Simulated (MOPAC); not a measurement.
# GeH2ClF (SMILES [F][GeH2][Cl]) at PM6-DH2X

What is the energy change on altering one bond length of GeH2ClF at PM6-DH2X? The job is set up through an ASE script.

The results are computed with MOPAC 23.2.5.

4 further runs of the same task are left out: 3 that didn't finish, 1 set aside as unsound or not needed.

## Step 1: The system as given

The species is GeH2ClF (5 atoms), meant as a singlet with charge 0. SMILES: `[F][GeH2][Cl]`. Geometry: relaxed at PBE0-D4/def2-TZVP.

Bond lengths: F1–Ge2 1.730 Å, Ge2–Cl3 2.133 Å, Ge2–H4 1.528 Å, Ge2–H5 1.528 Å. Angles: F1–Ge2–Cl3 106.4°, F1–Ge2–H4 107.1°, F1–Ge2–H5 107.1°, Cl3–Ge2–H4 109.1°, Cl3–Ge2–H5 109.1°, H4–Ge2–H5 117.4°.

## Step 2: The energy at PM6-DH2X

Input file mopac_ase.py:

```python
from ase.calculators.mopac import MOPAC
from ase import Atoms

atoms = Atoms(
    ['F', 'Ge', 'Cl', 'H', 'H'],
    positions=[
        [-0.242000, -0.508000, 1.588600],
        [0.139900, -0.089200, -0.045500],
        [-1.390300, 1.244900, -0.698900],
        [0.067600, -1.375500, -0.867400],
        [1.474700, 0.654200, -0.018300],
    ],
)
mopac = MOPAC(label="job", method="PM6-DH2X", task="1SCF GRADIENTS AUX(PRECISION=9) THREADS=1")
atoms.calc = mopac
e = atoms.get_potential_energy()
print("energy / eV: %.6f" % e)
print("dipole (e A):", atoms.get_dipole_moment().round(4))
homo, lumo = mopac.get_homo_lumo_levels()
print(f"HOMO {homo:.3f} eV, LUMO {lumo:.3f} eV, gap {lumo - homo:.3f} eV")
```

The run is started by

```
$ export ASE_MOPAC_COMMAND="mopac PREFIX.mop > /dev/null 2>&1"
$ python mopac_ase.py
```

Log:

```text
energy / eV: -3.904141
dipole (e A): [ 0.5557 -0.1965 -0.4507]
HOMO -11.033 eV, LUMO -0.729 eV, gap 10.304 eV
```

The calculator wrote job.mop:

```
PM6-DH2X 1SCF GRADIENTS AUX(PRECISION=9) THREADS=1 DISP RELSCF=0.0001 
Title: ASE calculation

 F  -0.242 1 -0.508 1 1.5886 1
 Ge 0.1399 1 -0.0892 1 -0.0455 1
 Cl -1.3903 1 1.2449 1 -0.6989 1
 H  0.0676 1 -1.3755 1 -0.8674 1
 H  1.4747 1 0.6542 1 -0.0183 1
```

It took 0.18 s on 1 thread of Intel Xeon Platinum 8259CL at 2.50GHz (Skylake/Cascade Lake), shared host.

## Step 3: The distorted shape at the same level

Input file calc.py:

```python
from ase.calculators.mopac import MOPAC
from ase import Atoms

mol = Atoms(
    ['F', 'Ge', 'Cl', 'H', 'H'],
    positions=[
        [-0.234770, -0.379362, 1.670795],
        [0.147130, 0.039438, 0.036695],
        [-1.383070, 1.373538, -0.616705],
        [0.067600, -1.375500, -0.867400],
        [1.481930, 0.782838, 0.063895],
    ],
)
calc = MOPAC(label="job", method="PM6-DH2X", task="1SCF GRADIENTS AUX(PRECISION=6) THREADS=1")
mol.calc = calc
energy = mol.get_potential_energy()
print("E =", round(energy, 6), "eV")
print("dipole (e A):", mol.get_dipole_moment().round(4))
```

The run is started by

```
$ export ASE_MOPAC_COMMAND="mopac PREFIX.mop > /dev/null 2>&1"
$ python calc.py
```

Log:

```text
E = -3.6452 eV
dipole (e A): [ 0.5511 -0.2034 -0.4551]
```

The calculator wrote job.mop:

```
PM6-DH2X 1SCF GRADIENTS AUX(PRECISION=6) THREADS=1 DISP RELSCF=0.0001 
Title: ASE calculation

 F  -0.23477 1 -0.379362 1 1.670795 1
 Ge 0.14713 1 0.039438 1 0.036695 1
 Cl -1.38307 1 1.373538 1 -0.616705 1
 H  0.0676 1 -1.3755 1 -0.8674 1
 H  1.48193 1 0.782838 1 0.063895 1
```

Run time: 0.18 s. Hardware: 1 thread of Intel Xeon Platinum 8259CL at 2.50GHz (Skylake/Cascade Lake), shared host.

## Step 4: Outcome

Level: PM6-DH2X.

| quantity | value |
| --- | --- |
| first shape: total energy | -30.67130 Eh |
| first shape: dipole moment | 3.56 D |
| first shape: HOMO energy | -11.03 eV |
| first shape: LUMO energy | -0.73 eV |
| first shape: HOMO–LUMO gap | 10.30 eV |
| first shape: dispersion energy | -0.48 kJ/mol |
| first shape: heat of formation at this unrelaxed shape | -90.0 kcal/mol |
| first shape: largest force on an atom | 1.581 eV/Å |
| distorted shape: total energy | -30.66177 Eh |
| distorted shape: dipole moment | 3.57 D |
| distorted shape: HOMO energy | -10.92 eV |
| distorted shape: LUMO energy | -0.73 eV |
| distorted shape: HOMO–LUMO gap | 10.19 eV |
| distorted shape: dispersion energy | -0.54 kJ/mol |
| distorted shape: heat of formation at this unrelaxed shape | -84.1 kcal/mol |
| distorted shape: largest force on an atom | 2.975 eV/Å |
| energy change with the Ge2–H4 bond stretched from 1.528 to 1.681 Å | 0.259 eV |

**Reading.** With the Ge2–H4 bond stretched from 1.528 to 1.681 Å the energy rises by 0.26 eV (6.0 kcal/mol). The first shape isn't relaxed at this level, so the change isn't measured from a minimum. The largest force (first shape) is 1.58 eV/Å: the shape isn't a stationary point for this species at this level.
